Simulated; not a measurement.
# ScAgTe2 (I-III-VI2 or I-V-VI2 ordering on rocksalt lattice): optics inputs, tried as typed

Aim: run 2 optics inputs for ScAgTe2 (I-III-VI2 or I-V-VI2 ordering on rocksalt lattice) as typed, and read from each log whether it ends well.

Method: plane waves, PAW; the settings change from run to run, as each input shows.

3 further runs of the same task are left out: 3 that didn't finish. Runs told in other sessions of the task aren't counted.

## Step 1: The system as given

It takes space group R-3m (No. 166, trigonal). Conventional cell: a = 4.212 Å, b = 4.212 Å, c = 21.017 Å, α = 90.00°, β = 90.00°, γ = 120.00°. Ag (site symmetry -3m) is surrounded by 6 Te at 3.04 Å. Sc (site symmetry -3m) has 6 Te at 2.95 Å in its first shell of neighbours. Te (site symmetry 3m) has 3 Sc at 2.95 Å and 3 Ag at 3.04 Å in its first shell of neighbours.

As a file:

```cif
data_structure
_symmetry_space_group_name_H-M 'R-3m:H'
_symmetry_Int_Tables_number 166
_cell_length_a 4.2120
_cell_length_b 4.2120
_cell_length_c 21.0169
_cell_angle_alpha 90.000
_cell_angle_beta 90.000
_cell_angle_gamma 120.000
_cell_volume 322.91
loop_
_atom_site_label
_atom_site_type_symbol
_atom_site_symmetry_multiplicity
_atom_site_Wyckoff_symbol
_atom_site_fract_x
_atom_site_fract_y
_atom_site_fract_z
_atom_site_occupancy
Ag1 Ag 3 a 0.00000 0.00000 0.00000 1
Sc1 Sc 3 b 0.66667 0.33333 0.83333 1
Te1 Te 6 c 0.33333 0.66667 0.91321 1
```

Cell and atoms come from an earlier r2SCAN relaxation. No run includes spin-orbit coupling, which matters for Te.

For scale, an earlier run with the standard settings (PBE, 6×6×6, gaussian width 0.1 eV, scissors 0 eV) gave ε∞ 16.71 (xx, yy), 14.01 (zz); tallest peak of ε₂: 19.7 at 3.05 eV.

## Step 2: Try 1

Input file input.yaml:

```yaml
crystal:
  lattice:
    - [2.1060068629, 1.2159036292, 7.0056316329]
    - [-2.1060068629, 1.2159036292, 7.0056316329]
    - [0.0, -2.4318072584, 7.0056316329]
  atoms:
    - { symbol: Ag, position: [1.0, 0.0, 0.0] }
    - { symbol: Sc, position: [0.5, 0.5, 0.5] }
    - { symbol: Te, position: [0.2465396917, 0.2465396917, 0.2465396917] }
    - { symbol: Te, position: [0.7534603083, 0.7534603083, 0.7534603083] }
kpoints:
  mp_grid: { grid: [6, 6, 6] }
hamiltonian:
  xc: pbesol
scf:
  occupations: { method: fixed }
output:
  optics:
    e_range: [0, 30]
    de: 0.2
    sigma: 0.03
    scissors: 2.5
    scheme: fermi_dirac
    bands: scf
```

Command:

```console
$ dft run input.yaml --threads 4 --pin off --max-ram 3686MiB --backend cpu --events-out ev --progress --plain --runs-dir out
```

What it wrote:

```text
Warning: RAYON_NUM_THREADS=4 ignored (pool sized by the plan → 4); use --threads N
basis.fft_grid_basis auto: the FFT boxes are laid along the combinations [[1, 0, -1], [0, 1, -1], [0, 0, 1]] of the cell's own vectors, 4.212, 4.212 and 7.416 Å long. The dense box has 30×30×50 points. Along the cell's own vectors, as sized, it would have 50×50×50, 2.78 times as many. Of the 12 symmetry operations that the crystal satisfies within crystal.symmetry.tolerance (time reversal apart; of a slab, those that keep its plane) the dense box along the cell's own vectors carries 12, and the one as laid loses 8 of those. basis.fft_grid_basis: typed keeps the cell's own vectors: state it where this run's energies or levels are differenced outside the engine with another run's, or held beside a run that keeps those vectors.
Engine: dft, aarch64-unknown-linux-gnu
Pseudopotentials: kind: paw
Pseudopotential: Ag, paw, valence charge 19, recommended cutoff 420 eV (normal), Ag.paw
Pseudopotential: Sc, paw, valence charge 11, recommended cutoff 420 eV (normal), Sc.paw
Pseudopotential: Te, paw, valence charge 16, recommended cutoff 420 eV (normal), Te.paw
Functional definition: PBEsol
  exchange = pbesol_x
  correlation = pbesol_c
Crystal: 4 atoms, lattice volume = 107.636 Å³
Basis set: ecut = 420 eV, 2111 PW (Γ), FFT grids on a1−a3, a2−a3, a3
Bands: 38, of which v1, the nominal top of the filled ones, is band 31 counted from 1 (30 counted from 0)
Symmetry: 12 space group operations
Space group: R-3m (ITA 166), of the structure as read, at distance tolerance 4.8e-5 Å
k-points: 32 of 216
Non-local potential: Ag, projectors of the file, l = 0: 3, l = 1: 2, l = 2: 2, l = 3: 1
Non-local potential: Sc, projectors of the file, l = 0: 3, l = 1: 2, l = 2: 3, l = 3: 1
Non-local potential: Te, projectors of the file, l = 0: 2, l = 1: 2, l = 2: 2, l = 3: 2
PAW form: soft (Blöchl's): semilocal exchange-correlation on the pseudo side does not see the compensation charge
PAW frozen core: Ag, regenerated for the run's functional, and the local potential with it (the file was generated under x = pbe(κ = 0.804, μ = 0.2195149727645171), c = pbe(β = 0.06672455060314922))
PAW frozen core: Sc, regenerated for the run's functional, and the local potential with it (the file was generated under x = pbe(κ = 0.804, μ = 0.2195149727645171), c = pbe(β = 0.06672455060314922))
PAW frozen core: Te, regenerated for the run's functional, and the local potential with it (the file was generated under x = pbe(κ = 0.804, μ = 0.2195149727645171), c = pbe(β = 0.06672455060314922))
PAW one-centre angular grid: Ag, 590 points (default); XC on 64 Gauss nodes
PAW one-centre angular grid: Sc, 590 points (default); XC on 64 Gauss nodes
PAW one-centre angular grid: Te, 590 points (default); XC on 64 Gauss nodes
Initial density: superposition of atomic densities (neutral atoms: chi_scale 0, normalization atom), corrected by the library's trained network
Initial wavefunctions: pseudopotential atomic-orbital guess
Functional: x = pbesol(κ = 0.804, μ = 0.12345679012345678), c = pbesol(β = 0.046)
SCF iter   1: F=—  HF=-23439.383639 eV  |F-HF|=—  |Δ(HF+E_count)|=         —  Δρ=4.51e-3  dr2=3.55e-2  ethr=1.77e-3  ⟨swp⟩=5.0  Hψ=3832  notcnv=0  defer=142
preconditioner: auto → Resta (q_TF=auto, 2.489 Å⁻¹)  ε∞=8.4  [insulator: Δε(μ)=0.276 eV  Ē_g=6.698 eV  n_scr=28 (ndim 8)  ℏωp=18.3 eV  f_vac=0.007  ε∞_Penn≈8.4]
SCF iter   2: F=—  HF=-23439.376822 eV  |F-HF|=—  |Δ(HF+E_count)|=   6.82e-3  Δρ=1.38e-3  dr2=2.44e-3  ethr=5.72e-5  ⟨swp⟩=2.2  Hψ=1871  notcnv=0  defer=157
SCF iter   3: F=—  HF=-23439.376501 eV  |F-HF|=—  |Δ(HF+E_count)|=   3.21e-4  Δρ=6.81e-4  dr2=6.81e-4  ethr=3.93e-6  ⟨swp⟩=2.0  Hψ=1633  notcnv=0  defer=160
SCF iter   4: F=—  HF=-23439.376482 eV  |F-HF|=—  |Δ(HF+E_count)|=   1.89e-5  Δρ=2.18e-4  dr2=7.93e-5  ethr=1.10e-6  ⟨swp⟩=2.0  Hψ=1425  notcnv=0  defer=143
SCF iter   5: F=—  HF=-23439.376484 eV  |F-HF|=—  |Δ(HF+E_count)|=   2.20e-6  Δρ=7.93e-5  dr2=6.96e-6  ethr=1.28e-7  ⟨swp⟩=2.0  Hψ=1569  notcnv=0  defer=79
SCF iter   6: F=—  HF=-23439.376489 eV  |F-HF|=—  |Δ(HF+E_count)|=   4.49e-6  Δρ=2.77e-5  dr2=9.64e-7  ethr=1.12e-8  ⟨swp⟩=2.0  Hψ=1508  notcnv=0  defer=62
SCF iter   7: F=—  HF=-23439.376492 eV  |F-HF|=—  |Δ(HF+E_count)|=   3.06e-6  Δρ=6.00e-6  dr2=5.47e-8  ethr=1.55e-9  ⟨swp⟩=2.0  Hψ=1499  notcnv=0  defer=62
SCF iter   8: F=—  HF=-23439.376492 eV  |F-HF|=—  |Δ(HF+E_count)|=   3.31e-8  Δρ=1.60e-6  dr2=2.32e-9  ethr=8.83e-11  ⟨swp⟩=2.1  Hψ=1632  notcnv=0  defer=62
SCF iter   9: F=—  HF=-23439.376492 eV  |F-HF|=—  |Δ(HF+E_count)|=  5.46e-10  Δρ=3.63e-7  dr2=1.87e-10  ethr=3.74e-12  ⟨swp⟩=2.0  Hψ=2114  notcnv=0  defer=62
SCF iter  10: F=—  HF=-23439.376492 eV  |F-HF|=—  |Δ(HF+E_count)|=  3.64e-12  Δρ=1.19e-7  dr2=2.20e-11  ethr=1.00e-12  ⟨swp⟩=2.2  Hψ=1992  notcnv=0  defer=62
SCF iter  11: F=-23439.376492 eV  HF=-23439.376492 eV  |F-HF|=0.00e0  |Δ(HF+E_count)|=    0.00e0  Δρ=4.72e-8  dr2=2.68e-12  ethr=1.00e-12  ⟨swp⟩=9.4  Hψ=4148  notcnv=0
SCF 1 converged in 11 iterations: F = -23439.376492 eV  dr2 = 2.68e-12
Optics k sum: 0 of 32 k-points
[...]
NSCF: frozen V_eff on 1 k-points
NSCF: frozen V_eff on 1 k-points
NSCF: frozen V_eff on 1 k-points
SCF converged after 11 iterations
Free energy (F): -23439.376492 eV
Harris-Foulkes:  -23439.376492 eV  (|F-HF|=0.00e0)
Internal energy: -23439.376492 eV  (E = F + TS)
E sigma→0 (E₀):  -23439.376492 eV
Fermi energy:    10.324382 eV
--- Per-component energies (eV) ---
  E_band       = -991.707624
  E_kinetic    = 1149.899069
  E_local      = -6199.526971  (includes V_loc(G=0)·N_el)
  E_nonlocal   = -446.999715
  E_hartree    = 3183.848750
  E_xc         = -532.958439
  E_vxc        = -570.226989  (∫ρ·V_xc dr)
  E_paw        = -13939.081390  (= ΣΔE_a)
  E_vpaw       = -1292.550440  (= ΣTr[D̂ρ^β])
  E_aug_tail   = -0.000060  (compensation charges beyond the density's cutoff)
  E_ewald      = -6655.759131
  E_core_change = 1.201394  (= ΣΔE_core)
  E_smearing   = -0.000000  (= −TS)
  E_closure    = -0.000000  (closes the sum)
  Σ components = -23439.376492   (vs F -23439.376492, Δ=0.00e0)
--- Band table (eV; the first three rows and the last of 32) ---
  k-point 0: bands = ["-81.0055", "-44.5443", "-44.5443", "-44.5366", "-40.0026", "-26.1442", "-26.1442", "-26.1439", "-26.1439", "-26.1357", "-26.1351", "-26.1305", "-26.1305", "-26.1294", "-26.1294", "-18.7070", "-18.6839", "-18.6839", "-1.6666", "-0.5953", "4.8985", "5.9391", "5.9391", "6.4307", "6.4307", "6.5993", "8.6433", "8.6433", "9.6360", "9.8009", "9.8009", "11.1656", "11.1656", "11.2006", "12.4419", "13.3417", "13.3417", "13.3710"]
  k-point 1: bands = ["-81.0055", "-44.5445", "-44.5443", "-44.5366", "-40.0023", "-26.1445", "-26.1444", "-26.1437", "-26.1435", "-26.1353", "-26.1348", "-26.1304", "-26.1300", "-26.1295", "-26.1291", "-18.7051", "-18.6911", "-18.6854", "-1.4603", "-0.5546", "5.1943", "5.9425", "5.9729", "6.3402", "6.4230", "6.6017", "7.7306", "8.5328", "8.5697", "9.4586", "9.8700", "11.0976", "11.3139", "11.5646", "12.2837", "12.8827", "13.7763", "14.3954"]
  k-point 2: bands = ["-81.0055", "-44.5448", "-44.5444", "-44.5366", "-40.0017", "-26.1446", "-26.1446", "-26.1437", "-26.1431", "-26.1347", "-26.1344", "-26.1302", "-26.1297", "-26.1290", "-26.1284", "-18.7058", "-18.7009", "-18.6884", "-0.9673", "-0.4742", "5.5764", "5.7942", "5.9799", "6.2039", "6.5047", "6.6053", "6.7762", "7.5631", "8.2111", "9.0417", "9.2883", "10.8825", "11.7544", "11.8307", "12.2408", "12.5846", "13.8240", "14.5793"]
  k-point 31: bands = ["-81.0055", "-44.5443", "-44.5443", "-44.5366", "-40.0026", "-26.1445", "-26.1445", "-26.1436", "-26.1436", "-26.1353", "-26.1353", "-26.1302", "-26.1302", "-26.1297", "-26.1297", "-18.7070", "-18.6839", "-18.6839", "-1.3265", "-1.0745", "5.9266", "5.9934", "5.9934", "6.4346", "6.4346", "6.7641", "7.3922", "8.2678", "8.2678", "10.3244", "10.3244", "11.1311", "11.1311", "11.3917", "12.9264", "12.9264", "13.9408", "14.5166"]
```

Run time: 69 s. Hardware: 4 threads of Arm Neoverse V1, shared host; peak memory 0.88 GiB.

optics.tsv begins:

```
# eps_inf(xx yy zz) = 8.303531 8.303531 7.521155
# eps_inf_bands = summed_by_request
# eps_inf_summed_bands(xx yy zz) = 8.303531 8.303531 7.521155
# eps2_relative_error = 0.0031
# eps_inf_relative_error = 0.0037
# f_sum_n_eff(xx yy zz) = 14.777822 14.777822 15.053603 of n_electrons = 62.000000
# n_bands = 38
# valid_up_to_ev = 5.766614
# least_direct_gap_ev = 8.067588e-1 at k(fractional) = -0.500000 -0.500000 -0.500000, k_point = 31, channel = 0, bands = 30 31 (counted from 0)
```

The dielectric function from optics.tsv (yy equals xx) (narrow peaks fall between the rows), cut at 5.6 eV, above which the bands summed leave lines out:

```tsv
E (eV)	ε₂ xx	ε₂ zz	ε₁ xx	ε₁ zz
0.80	0.00	0.00	8.49	7.66
1.00	0.00	0.00	8.61	7.75
1.20	0.00	0.00	8.75	7.85
1.40	0.00	0.00	8.93	7.98
1.60	0.00	0.00	9.15	8.14
1.80	0.00	0.00	9.41	8.33
2.00	0.00	0.00	9.74	8.56
2.20	0.00	0.00	10.15	8.84
2.40	0.00	0.00	10.66	9.17
2.60	0.00	0.00	11.31	9.58
2.80	0.00	0.00	12.18	10.09
3.00	0.00	0.00	13.45	10.75
3.20	0.05	0.00	15.70	11.66
3.40	3.15	0.01	19.18	13.07
3.60	7.16	0.87	20.50	16.48
3.80	12.55	5.81	19.63	17.04
4.00	19.72	7.01	17.19	15.35
4.20	18.54	9.50	2.85	13.88
4.40	8.58	8.46	3.93	13.03
4.60	7.21	10.28	8.61	13.49
4.80	9.28	10.98	12.89	12.91
5.00	16.28	13.86	11.77	14.25
5.20	17.46	18.21	8.44	13.31
5.40	18.82	21.49	5.88	7.64
5.60	20.85	18.91	2.61	2.11
```

Tallest peaks of ε₂ in the range shown (mean of the periodic axes): 15.5 at 4.20 eV. ε₂ still climbs above these at the end of the range, so the main peak lies higher.

## Step 3: Try 2

Edit input.yaml of step 2 so:

```diff
@@ -11,5 +11,5 @@
 kpoints:
-  mp_grid: { grid: [6, 6, 6] }
+  mp_grid: { grid: [4, 4, 4] }
 hamiltonian:
-  xc: pbesol
+  xc: pbe
 scf:
@@ -20,5 +20,5 @@
     de: 0.2
-    sigma: 0.03
-    scissors: 2.5
-    scheme: fermi_dirac
+    sigma: 0.15
+    scissors: 0.3
+    scheme: gaussian
     bands: scf
```

Command:

```console
$ dft run input.yaml --threads 4 --pin off --max-ram 3686MiB --backend cpu --events-out ev --progress --plain --runs-dir out
```

What it wrote:

```text
Warning: RAYON_NUM_THREADS=4 ignored (pool sized by the plan → 4); use --threads N
basis.fft_grid_basis auto: the FFT boxes are laid along the combinations [[1, 0, -1], [0, 1, -1], [0, 0, 1]] of the cell's own vectors, 4.212, 4.212 and 7.416 Å long. The dense box has 30×30×50 points. Along the cell's own vectors, as sized, it would have 50×50×50, 2.78 times as many. Of the 12 symmetry operations that the crystal satisfies within crystal.symmetry.tolerance (time reversal apart; of a slab, those that keep its plane) the dense box along the cell's own vectors carries 12, and the one as laid loses 8 of those. basis.fft_grid_basis: typed keeps the cell's own vectors: state it where this run's energies or levels are differenced outside the engine with another run's, or held beside a run that keeps those vectors.
[... 5 set-up lines as earlier in the session ...]
Functional definition: PBE
  parameter kappa = 0.804
  parameter beta = 0.06672455060314922
  exchange = pbe_x(kappa = kappa, mu = beta*pi^2/3)
  correlation = pbe_c(beta = beta)
Crystal: 4 atoms, lattice volume = 107.636 Å³
Basis set: ecut = 420 eV, 2111 PW (Γ), FFT grids on a1−a3, a2−a3, a3
Bands: 38, of which v1, the nominal top of the filled ones, is band 31 counted from 1 (30 counted from 0)
[... 2 set-up lines as earlier in the session ...]
k-points: 13 of 64
[... 9 set-up lines as earlier in the session ...]
Functional: x = pbe(κ = 0.804, μ = 0.2195149727645171), c = pbe(β = 0.06672455060314922)
SCF iter   1: F=—  HF=-23689.081076 eV  |F-HF|=—  |Δ(HF+E_count)|=         —  Δρ=2.44e-3  dr2=1.87e-2  ethr=1.77e-3  ⟨swp⟩=4.9  Hψ=1554  notcnv=0  defer=57
preconditioner: auto → Resta (q_TF=auto, 2.489 Å⁻¹)  ε∞=8.4  [insulator: Δε(μ)=0.321 eV  Ē_g=6.695 eV  n_scr=28 (ndim 8)  ℏωp=18.3 eV  f_vac=0.007  ε∞_Penn≈8.4]
SCF iter   2: F=—  HF=-23689.079027 eV  |F-HF|=—  |Δ(HF+E_count)|=   2.05e-3  Δρ=7.62e-4  dr2=3.19e-4  ethr=3.01e-5  ⟨swp⟩=2.3  Hψ=778  notcnv=0  defer=63
SCF iter   3: F=—  HF=-23689.079096 eV  |F-HF|=—  |Δ(HF+E_count)|=   6.89e-5  Δρ=3.79e-4  dr2=1.14e-4  ethr=5.15e-7  ⟨swp⟩=2.0  Hψ=848  notcnv=0  defer=65
SCF iter   4: F=—  HF=-23689.079171 eV  |F-HF|=—  |Δ(HF+E_count)|=   7.56e-5  Δρ=6.98e-5  dr2=3.31e-6  ethr=1.83e-7  ⟨swp⟩=2.0  Hψ=847  notcnv=0  defer=65
SCF iter   5: F=—  HF=-23689.079163 eV  |F-HF|=—  |Δ(HF+E_count)|=   8.23e-6  Δρ=2.45e-5  dr2=5.55e-7  ethr=5.33e-9  ⟨swp⟩=2.0  Hψ=871  notcnv=0  defer=28
SCF iter   6: F=—  HF=-23689.079164 eV  |F-HF|=—  |Δ(HF+E_count)|=   5.41e-7  Δρ=6.07e-6  dr2=6.22e-8  ethr=8.94e-10  ⟨swp⟩=2.0  Hψ=861  notcnv=0  defer=28
SCF iter   7: F=—  HF=-23689.079164 eV  |F-HF|=—  |Δ(HF+E_count)|=   4.41e-8  Δρ=2.50e-6  dr2=1.04e-8  ethr=1.00e-10  ⟨swp⟩=2.0  Hψ=633  notcnv=0  defer=28
SCF iter   8: F=—  HF=-23689.079164 eV  |F-HF|=—  |Δ(HF+E_count)|=   4.73e-9  Δρ=6.77e-7  dr2=7.65e-10  ethr=1.68e-11  ⟨swp⟩=3.0  Hψ=823  notcnv=0  defer=28
SCF iter   9: F=—  HF=-23689.079164 eV  |F-HF|=—  |Δ(HF+E_count)|=  4.58e-10  Δρ=1.65e-7  dr2=2.81e-11  ethr=1.23e-12  ⟨swp⟩=2.0  Hψ=638  notcnv=0  defer=28
SCF iter  10: F=-23689.079164 eV  HF=-23689.079164 eV  |F-HF|=3.64e-12  |Δ(HF+E_count)|=  1.09e-11  Δρ=5.92e-8  dr2=4.11e-12  ethr=1.00e-12  ⟨swp⟩=9.0  Hψ=1641  notcnv=0
SCF 1 converged in 10 iterations: F = -23689.079164 eV  dr2 = 4.11e-12
Optics k sum: 0 of 13 k-points
[...]
NSCF: frozen V_eff on 1 k-points
NSCF: frozen V_eff on 1 k-points
NSCF: frozen V_eff on 1 k-points
SCF converged after 10 iterations
Free energy (F): -23689.079164 eV
Harris-Foulkes:  -23689.079164 eV  (|F-HF|=3.64e-12)
Internal energy: -23689.079164 eV  (E = F + TS)
E sigma→0 (E₀):  -23689.079164 eV
Fermi energy:    10.458334 eV
--- Per-component energies (eV) ---
  E_band       = -985.435823
  E_kinetic    = 1150.328134
  E_local      = -6194.830703  (includes V_loc(G=0)·N_el)
  E_nonlocal   = -455.533692
  E_hartree    = 3189.472297
  E_xc         = -537.576055
  E_vxc        = -572.089029  (∫ρ·V_xc dr)
  E_paw        = -14185.179977  (= ΣΔE_a)
  E_vpaw       = -1292.255063  (= ΣTr[D̂ρ^β])
  E_aug_tail   = -0.000037  (compensation charges beyond the density's cutoff)
  E_ewald      = -6655.759131
  E_smearing   = -0.000000  (= −TS)
  E_closure    = -0.000000  (closes the sum)
  Σ components = -23689.079164   (vs F -23689.079164, Δ=0.00e0)
--- Band table (eV; the first three rows and the last of 13) ---
  k-point 0: bands = ["-80.9581", "-44.4742", "-44.4742", "-44.4676", "-40.1083", "-26.0371", "-26.0371", "-26.0371", "-26.0371", "-26.0314", "-26.0308", "-26.0214", "-26.0214", "-26.0207", "-26.0207", "-18.7254", "-18.6926", "-18.6926", "-1.4880", "-0.4199", "5.0748", "6.0699", "6.0699", "6.5536", "6.5536", "6.7296", "8.7725", "8.7725", "9.7825", "9.9432", "9.9432", "11.3068", "11.3068", "11.3527", "12.6861", "13.4521", "13.4521", "13.6087"]
  k-point 1: bands = ["-80.9581", "-44.4745", "-44.4743", "-44.4675", "-40.1077", "-26.0377", "-26.0377", "-26.0367", "-26.0364", "-26.0307", "-26.0303", "-26.0213", "-26.0208", "-26.0204", "-26.0199", "-18.7218", "-18.7064", "-18.6955", "-1.0542", "-0.3371", "5.6098", "6.1177", "6.1505", "6.2696", "6.5682", "6.7251", "7.4148", "7.9918", "8.5532", "9.4633", "9.6575", "11.1286", "11.6289", "11.9046", "12.3814", "12.7835", "14.1231", "15.3040"]
  k-point 2: bands = ["-80.9581", "-44.4749", "-44.4744", "-44.4675", "-40.1071", "-26.0379", "-26.0379", "-26.0366", "-26.0361", "-26.0301", "-26.0299", "-26.0210", "-26.0208", "-26.0193", "-26.0190", "-18.7212", "-18.7170", "-18.6984", "-0.3849", "-0.3687", "5.5467", "5.9757", "5.9886", "6.0865", "6.5975", "6.7249", "7.2800", "7.3860", "8.1091", "8.8679", "9.4467", "10.9566", "11.9380", "12.0437", "12.6943", "12.8677", "12.8907", "14.2599"]
  k-point 12: bands = ["-80.9581", "-44.4742", "-44.4742", "-44.4676", "-40.1083", "-26.0375", "-26.0375", "-26.0367", "-26.0367", "-26.0311", "-26.0311", "-26.0212", "-26.0212", "-26.0209", "-26.0209", "-18.7254", "-18.6926", "-18.6926", "-1.1501", "-0.8961", "6.0729", "6.1232", "6.1232", "6.5574", "6.5574", "6.9305", "7.5577", "8.4044", "8.4044", "10.4583", "10.4583", "11.2725", "11.2725", "11.5448", "13.0487", "13.0487", "14.1626", "14.7547"]
```

Run time: 15 s. Hardware: 4 threads of Arm Neoverse V1, shared host; peak memory 0.77 GiB.

From the head of optics.tsv:

```
# eps_inf(xx yy zz) = 13.889488 13.889488 11.680912
# eps_inf_bands = summed_by_request
# eps_inf_summed_bands(xx yy zz) = 13.889488 13.889488 11.680912
# eps2_relative_error = 0.0037
# eps_inf_relative_error = 0.0047
# f_sum_n_eff(xx yy zz) = 14.693475 14.693475 14.964662 of n_electrons = 62.000000
# n_bands = 38
# valid_up_to_ev = 3.511646
# least_direct_gap_ev = 8.141333e-1 at k(fractional) = -0.500000 -0.500000 -0.500000, k_point = 12, channel = 0, bands = 30 31 (counted from 0)
```

The dielectric function from optics.tsv (yy equals xx), one row in 2 (narrow peaks fall between the rows), cut at 3.4 eV, above which the bands summed leave lines out:

```
E (eV)  ε₂ xx  ε₂ zz  ε₁ xx  ε₁ zz
  0.00   0.00   0.00  13.89  11.68
  0.40   0.00   0.00  14.29  11.90
  0.80   0.00   0.00  15.90  12.66
  1.20   2.91   0.04  20.71  14.67
  1.60  11.98   4.90  20.99  17.76
  2.00  17.78   8.53   7.69  15.39
  2.40   7.55   9.63   9.87  14.78
  2.80  15.34  13.22  13.08  15.35
  3.20  18.82  20.40   7.14   9.06
```

Tallest peaks of ε₂ in the range shown (mean of the periodic axes): 14.7 at 2.00 eV. ε₂ still climbs above these at the end of the range, so the main peak lies higher.

## Step 4: Summary

```tsv
try	settings	ended	result	time
1	PBEsol, 6×6×6, fermi-dirac width 0.03 eV, scissors 2.5 eV	converged	ε∞ 8.30 (xx, yy), 7.52 (zz); tallest peak of ε₂: not reached: the spectrum is complete only to 5.6 eV (peaks narrower than the grid or mesh resolves)	69 s
2	PBE, 4×4×4, gaussian width 0.15 eV, scissors 0.3 eV	converged	ε∞ 13.89 (xx, yy), 11.68 (zz); tallest peak of ε₂: not reached: the spectrum is complete only to 3.4 eV	15 s
```

2 converged. These values shouldn't be quoted for the material: the settings weren't chosen for accuracy.
